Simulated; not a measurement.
# Rb2NbP2: a trial structure relaxed, part 3 of 3

Where does Rb2NbP2 go from the start given, ThCr2Si2 type (I4/mmm, No. 139)?

DFT PBE, scalar-relativistic, plane waves, PAW.

## 4. Full relaxation

input.yaml reads:

```yaml
crystal:
  lattice:
    - [-1.9887854768, 1.9887854768, 7.1637671465]
    - [1.9887854768, -1.9887854768, 7.1637671465]
    - [1.9887854768, 1.9887854768, -7.1637671465]
  atoms:
    - { symbol: Rb, position: [0.25, 0.75, 0.5] }
    - { symbol: Rb, position: [0.75, 0.25, 0.5] }
    - { symbol: Nb, position: [0.0, 0.0, 0.0] }
    - { symbol: P, position: [0.5750792578, 0.5750792578, 0.0] }
    - { symbol: P, position: [0.4249207422, 0.4249207422, 0.0] }
basis:
  ecutwfc: 420
kpoints:
  mp_grid: { grid: [14, 14, 14] }
hamiltonian:
  xc: pbe
scf:
  occupations: { method: gaussian, width: 0.1 }
output:
  forces: true
  stress: true
  eigenvalues: true
relax:
  adjacent_minimum: "off"
  f_tol: 0.01
  max_steps: 80
  cell: { stress_tol: 0.05 }
```

The run is started by

```console
dft run input.yaml --threads 1 --pin off --max-ram 2560MiB --backend cpu --events-out ev --progress --plain --runs-dir out
```

Output:

```text
Warning: RAYON_NUM_THREADS=1 ignored (pool sized by the plan → 1); use --threads N
basis.fft_grid_basis auto: the FFT boxes are laid along the combinations [[1, 0, 1], [0, 1, 1], [0, 0, 1]] of the cell's own vectors, 3.978, 3.978 and 7.696 Å long. The dense box has 27×27×54 points. Along the cell's own vectors, as sized, it would have 54×54×54, 4.00 times as many. Of the 16 symmetry operations that the crystal satisfies within crystal.symmetry.tolerance (time reversal apart; of a slab, those that keep its plane) the dense box along the cell's own vectors carries 16, and the one as laid loses 12 of those. basis.fft_grid_basis: typed keeps the cell's own vectors: state it where this run's energies or levels are differenced outside the engine with another run's, or held beside a run that keeps those vectors.
Engine: dft, aarch64-unknown-linux-gnu
Pseudopotentials: kind: paw
Pseudopotential: Rb, paw, valence charge 9, recommended cutoff 420 eV (normal), Rb.paw
Pseudopotential: Nb, paw, valence charge 13, recommended cutoff 420 eV (normal), Nb.paw
Pseudopotential: P, paw, valence charge 5, recommended cutoff 420 eV (normal), P.paw
Functional definition: PBE
  parameter kappa = 0.804
  parameter beta = 0.06672455060314922
  exchange = pbe_x(kappa = kappa, mu = beta*pi^2/3)
  correlation = pbe_c(beta = beta)
Crystal: 5 atoms, lattice volume = 113.338 Å³
Basis set: ecut = 420 eV, 2203 PW (Γ), FFT grids on a1+a3, a2+a3, a3, exchange–correlation on 54×54×108 points (8 copies of the dense FFT grid, shifted against one another)
Bands: 26, of which v1, the nominal top of the filled ones, is band 21 counted from 1 (20 counted from 0)
Symmetry: 16 space group operations
Space group: I4/mmm (ITA 139), of the structure as read, at distance tolerance 4.8e-5 Å
k-points: 244 of 2744
Non-local potential: Rb, projectors of the file, l = 0: 3, l = 1: 2, l = 2: 2
Non-local potential: Nb, projectors of the file, l = 0: 3, l = 1: 2, l = 2: 2, l = 3: 1
Non-local potential: P, projectors of the file, l = 0: 2, l = 1: 2, l = 2: 2
PAW form: soft (Blöchl's): semilocal exchange-correlation on the pseudo side does not see the compensation charge
PAW one-centre angular grid: Rb, 110 points (default); XC on 64 Gauss nodes
PAW one-centre angular grid: Nb, 590 points (default); XC on 64 Gauss nodes
PAW one-centre angular grid: P, 110 points (default); XC on 64 Gauss nodes
Initial density: superposition of atomic densities (neutral atoms: chi_scale 0, normalization atom), corrected by the library's trained network
Initial wavefunctions: pseudopotential atomic-orbital guess
Functional: x = pbe(κ = 0.804, μ = 0.2195149727645171), c = pbe(β = 0.06672455060314922)
SCF iter   1: F=—  HF=-12595.424346 eV  |F-HF|=—  |Δ(HF+E_count)|=         —  Δρ=9.30e-3  dr2=2.74e-1  ethr=1.77e-3  ⟨swp⟩=9.4  Hψ=38562  notcnv=0
preconditioner: auto → Kerker (q_TF=auto, 2.303 Å⁻¹)  [metal: Δε(μ)=0.004 eV  Ē_g=9.601 eV  σ=0.100 eV  W_gap=0.02  n_scr=24 (ndim 8)  ℏωp=18.8 eV  f_vac=0.000  D(μ)=3.32/eV (n_scr^D=24)]
SCF iter   2: F=—  HF=-12595.383395 eV  |F-HF|=—  |Δ(HF+E_count)|=   4.10e-2  Δρ=5.81e-3  dr2=1.23e-1  ethr=6.68e-4  ⟨swp⟩=1.4  Hψ=8536  notcnv=0  defer=11
SCF iter   3: F=—  HF=-12595.355409 eV  |F-HF|=—  |Δ(HF+E_count)|=   2.80e-2  Δρ=1.63e-3  dr2=3.66e-3  ethr=2.99e-4  ⟨swp⟩=3.2  Hψ=11160  notcnv=0  defer=18
SCF iter   4: F=—  HF=-12595.355424 eV  |F-HF|=—  |Δ(HF+E_count)|=   1.52e-5  Δρ=4.80e-4  dr2=5.88e-4  ethr=8.94e-6  ⟨swp⟩=3.2  Hψ=12017  notcnv=0  defer=17
SCF iter   5: F=—  HF=-12595.355399 eV  |F-HF|=—  |Δ(HF+E_count)|=   2.49e-5  Δρ=1.08e-4  dr2=1.85e-5  ethr=1.44e-6  ⟨swp⟩=2.0  Hψ=7050  notcnv=0  defer=17
SCF iter   6: F=—  HF=-12595.355400 eV  |F-HF|=—  |Δ(HF+E_count)|=   7.78e-7  Δρ=3.11e-5  dr2=1.04e-6  ethr=4.50e-8  ⟨swp⟩=2.5  Hψ=10813  notcnv=0  defer=137
SCF iter   7: F=-12595.355400 eV  HF=-12595.355400 eV  |F-HF|=6.77e-9  |Δ(HF+E_count)|=   2.91e-7  Δρ=8.25e-6  dr2=8.08e-8  ethr=2.44e-10  ⟨swp⟩=11.7  Hψ=35155  notcnv=0
SCF 1 converged in 7 iterations: F = -12595.355400 eV  dr2 = 8.08e-8
relax step   1: F+E_penalty+E_count = -12595.35540047 eV  Δ(F+E_penalty+E_count) = +0.000e0 eV  max|allowed force component| = 2.067e-2 eV/Å  Δτ_max = 0.0000 Å  P = +0.107 GPa  Ω = 113.338 Å³  (7 SCF iters, dr2 threshold 1.00e-7 eV, accepted)
Crystal: 5 atoms, lattice volume = 113.776 Å³
Initial density: handed on by an earlier stage of this run
Initial wavefunctions: those handed on with the density
iter 1 solved again at ethr=4.60e-6 eV; its pass at ethr=3.10e-3 eV (dr2=1.88e-3 eV) is discarded
SCF iter   1: F=—  HF=-12595.355669 eV  |F-HF|=—  |Δ(HF+E_count)|=         —  Δρ=5.73e-4  dr2=1.94e-3  ethr=4.60e-6  ⟨swp⟩=1.8  Hψ=29272  notcnv=0
preconditioner: auto → Kerker (q_TF=auto, 2.302 Å⁻¹)  [metal: Δε(μ)=0.006 eV  Ē_g=9.434 eV  σ=0.100 eV  W_gap=0.04  n_scr=24 (ndim 8)  ℏωp=18.7 eV  f_vac=0.000  D(μ)=3.32/eV (n_scr^D=24)]
SCF iter   2: F=—  HF=-12595.355514 eV  |F-HF|=—  |Δ(HF+E_count)|=   1.55e-4  Δρ=2.89e-4  dr2=6.21e-4  ethr=4.60e-6  ⟨swp⟩=1.1  Hψ=6375  notcnv=0
SCF iter   3: F=—  HF=-12595.355435 eV  |F-HF|=—  |Δ(HF+E_count)|=   7.85e-5  Δρ=6.11e-5  dr2=2.29e-5  ethr=1.51e-6  ⟨swp⟩=2.0  Hψ=6872  notcnv=0
SCF iter   4: F=—  HF=-12595.355424 eV  |F-HF|=—  |Δ(HF+E_count)|=   1.15e-5  Δρ=2.26e-5  dr2=1.94e-6  ethr=5.59e-8  ⟨swp⟩=2.0  Hψ=7965  notcnv=0
SCF iter   5: F=—  HF=-12595.355423 eV  |F-HF|=—  |Δ(HF+E_count)|=   3.46e-7  Δρ=8.73e-6  dr2=1.33e-7  ethr=4.73e-9  ⟨swp⟩=2.3  Hψ=8434  notcnv=0
SCF iter   6: F=-12595.355423 eV  HF=-12595.355423 eV  |F-HF|=5.22e-9  |Δ(HF+E_count)|=   2.14e-9  Δρ=2.09e-6  dr2=9.05e-9  ethr=1.25e-10  ⟨swp⟩=8.7  Hψ=30617  notcnv=0
SCF 2 converged in 6 iterations: F = -12595.355423 eV  dr2 = 9.05e-9
relax step   2: F+E_penalty+E_count = -12595.35542328 eV  Δ(F+E_penalty+E_count) = -2.281e-5 eV  max|allowed force component| = 3.316e-3 eV/Å  Δτ_max = 0.0019 Å  P = -0.091 GPa  Ω = 113.776 Å³  energy of the carried Pulay correction = -3.044e-5 eV  (6 SCF iters, dr2 threshold 5.11e-8 eV, accepted)
Crystal: 5 atoms, lattice volume = 113.610 Å³
iter 1 solved again at ethr=7.85e-7 eV; its pass at ethr=3.10e-3 eV (dr2=3.22e-4 eV) is discarded
SCF iter   1: F=—  HF=-12595.355558 eV  |F-HF|=—  |Δ(HF+E_count)|=         —  Δρ=2.42e-4  dr2=3.24e-4  ethr=7.85e-7  ⟨swp⟩=3.0  Hψ=34912  notcnv=0
preconditioner: auto → Kerker (q_TF=auto, 2.302 Å⁻¹)  [metal: Δε(μ)=0.004 eV  Ē_g=9.446 eV  σ=0.100 eV  W_gap=0.02  n_scr=24 (ndim 8)  ℏωp=18.8 eV  f_vac=0.000  D(μ)=3.31/eV (n_scr^D=24)]
SCF iter   2: F=—  HF=-12595.355533 eV  |F-HF|=—  |Δ(HF+E_count)|=   2.47e-5  Δρ=1.18e-4  dr2=9.15e-5  ethr=7.85e-7  ⟨swp⟩=1.3  Hψ=6440  notcnv=0
SCF iter   3: F=—  HF=-12595.355516 eV  |F-HF|=—  |Δ(HF+E_count)|=   1.70e-5  Δρ=2.40e-5  dr2=4.34e-6  ethr=2.23e-7  ⟨swp⟩=2.0  Hψ=6845  notcnv=0
SCF iter   4: F=—  HF=-12595.355512 eV  |F-HF|=—  |Δ(HF+E_count)|=   4.52e-6  Δρ=8.65e-6  dr2=3.10e-7  ethr=1.06e-8  ⟨swp⟩=2.0  Hψ=7265  notcnv=0
iter 5 did not close the SCF: its close was put off for the readings that it lacked (scf_convergence_deferred on its scf_iter line)
SCF iter   5: F=-12595.355512 eV  HF=-12595.355512 eV  |F-HF|=2.10e-8  |Δ(HF+E_count)|=   6.84e-8  Δρ=3.89e-6  dr2=3.21e-8  ethr=7.57e-10  ⟨swp⟩=2.0  Hψ=8082  notcnv=0
SCF iter   6: F=-12595.355512 eV  HF=-12595.355512 eV  |F-HF|=4.97e-10  |Δ(HF+E_count)|=   4.48e-9  Δρ=8.01e-7  dr2=1.01e-9  ethr=7.82e-11  ⟨swp⟩=4.9  Hψ=27939  notcnv=0
SCF 3 converged in 6 iterations: F = -12595.355512 eV  dr2 = 1.01e-9
relax step   3: F+E_penalty+E_count = -12595.35551179 eV  Δ(F+E_penalty+E_count) = -8.852e-5 eV  max|allowed force component| = 3.167e-3 eV/Å  Δτ_max = 0.0010 Å  P = -0.005 GPa  Ω = 113.610 Å³  energy of the carried Pulay correction = -1.887e-5 eV  (6 SCF iters, dr2 threshold 7.52e-8 eV, accepted)
Initial wavefunctions: pseudopotential atomic-orbital guess (no wavefunctions were taken with the density)
iter 1 solved again at ethr=2.51e-6 eV; its pass at ethr=3.10e-3 eV (dr2=1.03e-3 eV) is discarded
SCF iter   1: F=—  HF=-12595.355537 eV  |F-HF|=—  |Δ(HF+E_count)|=         —  Δρ=5.85e-6  dr2=9.94e-9  ethr=2.51e-6  ⟨swp⟩=3.8  Hψ=53932  notcnv=0
eigensolver tolerance schedule: the retry pair's looser diagonalisation over-reported the residual by 103403.06 of it (diagonalisation noise at an unbounded share of the residual, at the tolerance the schedule requests for it); recorded, not acted on — ethr = c·dr2/N_el stays at c = 1.0e-1
preconditioner: auto → Kerker (q_TF=auto, 2.302 Å⁻¹)  [metal: Δε(μ)=0.002 eV  Ē_g=9.442 eV  σ=0.100 eV  W_gap=0.01  n_scr=24 (ndim 8)  ℏωp=18.8 eV  f_vac=0.000  D(μ)=3.31/eV (n_scr^D=24)]
SCF iter   2: F=—  HF=-12595.355532 eV  |F-HF|=—  |Δ(HF+E_count)|=   5.79e-6  Δρ=2.89e-6  dr2=2.12e-9  ethr=2.42e-11  ⟨swp⟩=5.7  Hψ=20147  notcnv=0
SCF iter   3: F=—  HF=-12595.355532 eV  |F-HF|=—  |Δ(HF+E_count)|=   3.68e-8  Δρ=1.88e-6  dr2=9.69e-10  ethr=5.17e-12  ⟨swp⟩=1.6  Hψ=6747  notcnv=0
iter 4 did not close the SCF: its close was put off for the readings that it lacked (scf_convergence_deferred on its scf_iter line)
SCF iter   4: F=-12595.355532 eV  HF=-12595.355532 eV  |F-HF|=1.82e-11  |Δ(HF+E_count)|=   2.64e-8  Δρ=1.26e-7  dr2=4.42e-11  ethr=2.36e-12  ⟨swp⟩=2.0  Hψ=8552  notcnv=0
iter 5 did not close the SCF: its close was put off for the readings that it lacked (scf_convergence_deferred on its scf_iter line)
SCF iter   5: F=-12595.355532 eV  HF=-12595.355532 eV  |F-HF|=3.64e-12  |Δ(HF+E_count)|=  7.28e-12  Δρ=4.32e-8  dr2=4.45e-12  ethr=1.00e-12  ⟨swp⟩=1.2  Hψ=6406  notcnv=0
iter 6 did not close the SCF: its close was put off for the readings that it lacked (scf_convergence_deferred on its scf_iter line)
SCF iter   6: F=-12595.355532 eV  HF=-12595.355532 eV  |F-HF|=3.64e-12  |Δ(HF+E_count)|=  3.64e-12  Δρ=1.50e-8  dr2=5.38e-13  ethr=1.00e-12  ⟨swp⟩=1.2  Hψ=6432  notcnv=0
iter 7 did not close the SCF: its close was put off for the readings that it lacked (scf_convergence_deferred on its scf_iter line)
SCF iter   7: F=-12595.355532 eV  HF=-12595.355532 eV  |F-HF|=1.82e-12  |Δ(HF+E_count)|=  3.64e-12  Δρ=4.26e-9  dr2=6.08e-14  ethr=1.00e-12  ⟨swp⟩=1.3  Hψ=6490  notcnv=0
SCF iter   8: F=-12595.355532 eV  HF=-12595.355532 eV  |F-HF|=1.82e-12  |Δ(HF+E_count)|=  1.82e-12  Δρ=2.19e-9  dr2=1.23e-14  ethr=1.00e-12  ⟨swp⟩=5.2  Hψ=22769  notcnv=0
SCF 4 converged in 8 iterations: F = -12595.355532 eV  dr2 = 1.23e-14
relax step   4: F+E_penalty+E_count = -12595.35553157 eV  Δ(F+E_penalty+E_count) = -1.977e-5 eV  max|allowed force component| = 3.172e-3 eV/Å  Δτ_max = 0.0000 Å  P = -0.004 GPa  Ω = 113.610 Å³  stress off target by 5.66e-3 GPa  SCF on the basis re-selected at this cell (its energy is not comparable with the rows above)  (8 SCF iters)
basis re-selected at this cell: Δ(F+E_penalty+E_count) = -1.977e-5 eV, ΔP = +0.000 GPa vs the last step (what re-selecting the basis moved, of the pressure what is left beyond the Pulay correction that the steps carried, after the strain that the cell walked since its last selection, with what the two solves' SCF thresholds leave and, on support functions, any second-order correction that the steps lacked; it is no measure of the basis error at this ecutwfc). This SCF's stress stands 5.66e-3 GPa from its target on what of the cell is left free (relax.cell.stress_tol is 5.00e-2 GPa) and its largest allowed force component is 3.17e-3 eV/Å (relax.f_tol is 1.00e-2 eV/Å): within both
SCF converged after 8 iterations
Free energy (F): -12595.355532 eV
Harris-Foulkes:  -12595.355532 eV  (|F-HF|=1.82e-12)
Internal energy: -12595.338989 eV  (E = F + TS)
E sigma→0 (E₀):  -12595.347260 eV
Entropy (-TS):   -0.016543 eV (-3.309 meV/atom)
Fermi energy:    10.429774 eV
--- Per-component energies (eV) ---
  E_band       = -223.740009
  E_kinetic    = 920.518367
  E_local      = -1991.963143  (includes V_loc(G=0)·N_el)
  E_nonlocal   = 534.582795
  E_hartree    = 558.717615
  E_xc         = -559.707381
  E_vxc        = -608.713590  (∫ρ·V_xc dr)
  E_paw        = -9447.812988  (= ΣΔE_a)
  E_vpaw       = -195.599680  (= ΣTr[D̂ρ^β])
  E_aug_tail   = 0.000011  (compensation charges beyond the density's cutoff)
  E_ewald      = -2609.674265
  E_smearing   = -0.016543  (= −TS)
  E_closure    = -0.000000  (closes the sum)
  Σ components = -12595.355532   (vs F -12595.355532, Δ=0.00e0)
--- Forces (eV/Å), atoms counted from 1 ---
  atom   1  Rb     0.00000000    -0.00000000     0.00000000
  atom   2  Rb     0.00000000     0.00000000     0.00000000
  atom   3  Nb     0.00000000     0.00000000    -0.00000000
  atom   4  P      0.00000000    -0.00000000    -0.00317187
  atom   5  P      0.00000000    -0.00000000     0.00317187
  max |Σ_I F_I| component: 1.04e-17 eV/Å
--- Stress (GPa, compression-positive) ---
       -0.005660       0.000000       0.000000
        0.000000      -0.005660       0.000000
       -0.000000       0.000000      -0.001527
  P = ⅓ Tr σ = -0.0043 GPa (-0.043 kbar)
--- Band table (eV; the first three rows and the last of 244) ---
  k-point 0: bands = ["-45.4438", "-21.5523", "-21.5523", "-21.1933", "-19.2216", "-17.5926", "-4.3083", "-4.3083", "-3.3795", "-2.5921", "-1.5085", "-0.7410", "-0.7410", "2.1346", "5.6769", "7.6646", "7.6646", "8.6802", "9.0854", "9.1740", "9.1740", "10.1756", "10.6663", "11.2267", "12.1512", "12.8601"]
  k-point 1: bands = ["-45.4437", "-21.5539", "-21.5537", "-21.1930", "-19.1849", "-17.6370", "-4.3638", "-4.1402", "-3.3333", "-2.5535", "-1.5513", "-1.0413", "-0.7159", "2.1375", "5.7427", "7.2100", "7.4077", "9.0334", "9.0442", "9.2670", "9.2826", "10.2671", "10.7153", "11.5962", "12.3766", "12.5167"]
  k-point 2: bands = ["-45.4433", "-21.5584", "-21.5577", "-21.1921", "-19.0799", "-17.7578", "-4.5132", "-3.6578", "-3.2010", "-2.4767", "-1.7769", "-1.6683", "-0.6445", "2.1469", "5.8732", "6.4784", "7.0130", "8.7156", "9.5599", "9.6894", "9.7644", "10.0732", "10.7770", "11.6305", "12.4746", "12.9922"]
  k-point 243: bands = ["-45.4438", "-21.5523", "-21.5523", "-21.1935", "-19.2211", "-17.5926", "-4.3082", "-4.3082", "-3.6746", "-2.0273", "-1.5073", "-0.7409", "-0.7409", "1.4189", "6.4693", "7.8226", "7.8226", "8.6244", "8.8625", "8.8625", "9.0795", "10.1822", "10.9343", "11.2517", "12.2609", "12.5877"]
--- Relaxed structure (3 steps of the walk, 3 accepted, 1 SCFs on fresh bases) ---
  F+E_penalty+E_count = -12595.35553157 eV   max|allowed force component| = 3.172e-3 eV/Å   (the final SCF, on the basis selected at the relaxed cell)
  cell:  # Å, volume = 113.6096 Å³
    - [-1.9909993026683528, 1.9909993026683528, 7.164941789078567]
    - [1.9909993026683528, -1.9909993026683528, 7.164941789078567]
    - [1.9909993026683528, 1.9909993026683528, -7.164941789078567]
  atoms:
    - { symbol: Rb, position: [0.25000000000000006, 0.75, 0.5] }
    - { symbol: Rb, position: [0.75, 0.25000000000000006, 0.5] }
    - { symbol: Nb, position: [3.02690511936935e-21, 3.0269051193691554e-21, -2.534471331938847e-36] }
    - { symbol: P, position: [0.5750194680789162, 0.5750194680789162, 3.3527075434771104e-34] }
    - { symbol: P, position: [0.42498053192108376, 0.42498053192108376, 3.0472126229961e-34] }
```

It took 3.3 min on 1 thread of Arm Neoverse V1, shared host; peak memory 0.78 GiB.

Step by step:

```
step  E - E(step 1) (eV/cell)  largest force component (eV/Å)  pressure (GPa)  volume (Å³)
   1                   0.0000                          0.0207            0.11       113.34
   2                   0.0000                          0.0033           -0.09       113.78
   3                  -0.0001                          0.0032            0.00       113.61
   4                  -0.0001                          0.0032            0.00       113.61
```

Step 1 is the start. Step 4 repeats the geometry before it on a plane-wave basis chosen anew for that cell, so its energy need not be comparable with the rows above.

Lengths and angles in the start's conventional setting:

|  | before | after | change |
| --- | --- | --- | --- |
| a (Å) | 3.978 | 3.982 | +0.1 % |
| b (Å) | 3.978 | 3.982 | +0.1 % |
| c (Å) | 14.328 | 14.330 | 0.0 % |
| volume (Å³/atom) | 22.67 | 22.72 | +0.2 % |
| shortest distance (Å) | 2.151 | 2.150 | -0.1 % |
| space group (0.01 Å) | I4/mmm | I4/mmm | same |

The run keeps the 16 symmetry operations of the start, so it could not have lowered the symmetry.

## 5. Changed: occupations.method fermi_dirac, occupations.width 0.2, n_extra_bands 16

input.yaml reads:

```yaml
crystal:
  lattice:
    - [-1.9909993027, 1.9909993027, 7.1649417891]
    - [1.9909993027, -1.9909993027, 7.1649417891]
    - [1.9909993027, 1.9909993027, -7.1649417891]
  atoms:
    - { symbol: Rb, position: [0.25, 0.75, 0.5] }
    - { symbol: Rb, position: [0.75, 0.25, 0.5] }
    - { symbol: Nb, position: [0.0, 0.0, 0.0] }
    - { symbol: P, position: [0.5750194681, 0.5750194681, 0.0] }
    - { symbol: P, position: [0.4249805319, 0.4249805319, 0.0] }
basis:
  ecutwfc: 420
kpoints:
  mp_grid: { grid: [14, 14, 14] }
hamiltonian:
  xc: pbe
scf:
  occupations: { method: fermi_dirac, width: 0.2 }
  n_extra_bands: 16
output:
  forces: true
  eigenvalues: true
  stress: true
```

The run is started by

```console
dft run input.yaml --threads 1 --pin off --max-ram 2560MiB --backend cpu --events-out ev --progress --plain --runs-dir out
```

Output, shortened:

```text
Warning: RAYON_NUM_THREADS=1 ignored (pool sized by the plan → 1); use --threads N
[...]
scf.n_extra_bands = 16 over 21 filled bands (N_el = 41.0): the run solves 37 bands
[...]
[... 4 set-up lines as earlier in the session ...]
[...]
  atom   2  Rb     0.00000000    -0.00000000     0.00000000
  atom   3  Nb     0.00000000    -0.00000000     0.00000000
  atom   4  P     -0.00000000     0.00000000     0.00345597
  atom   5  P      0.00000000     0.00000000    -0.00345597
[...]
--- Stress (GPa, compression-positive) ---
        0.539595      -0.000000       0.000000
       -0.000000       0.539595       0.000000
        0.000000       0.000000       0.137782
  P = ⅓ Tr σ = 0.4057 GPa (4.057 kbar)
--- Band table (eV; the first three rows and the last of 244) ---
[...]
```

Run time: 66 s. Hardware: 1 thread of Arm Neoverse V1, shared host; peak memory 0.88 GiB.

```csv
run,ending,energy change,pressure (GPa),gap (eV),force (eV/Å),cycles,time
step 4,converged,0,0.0,0.00,0.00,-,3.3 min
variant,converged,+1.6 meV/atom (σ→0),0.4,0.00,0.00,8,66 s
```

Changing the smearing and band count moves the energy by +1.6 meV/atom (σ→0 values), and the pressure goes from 0.0 to 0.4 GPa.

## 6. Results

What follows sums up all 3 parts. Changes of volume or cell count from the first structure of part 1.

Formation energies count from the elements, computed with the same settings in runs not shown here.

| quantity | value |
| --- | --- |
| cell (conventional) | a = 3.982 Å, b = 3.982 Å, c = 14.330 Å, α = 90.00°, β = 90.00°, γ = 90.00° |
| space group | I4/mmm (No. 139) |
| volume | 22.72 Å³/atom |
| gap on the mesh | none (metal) |
| formation energy from the elements | +0.597 eV/atom |

In words: The space group stayed I4/mmm, and from the first guess the volume went from 25.95 to 22.72 Å³/atom. The formation energy of +0.60 eV/atom is positive, so the elements lie lower than this structure; another structure of the compound can lie lower.
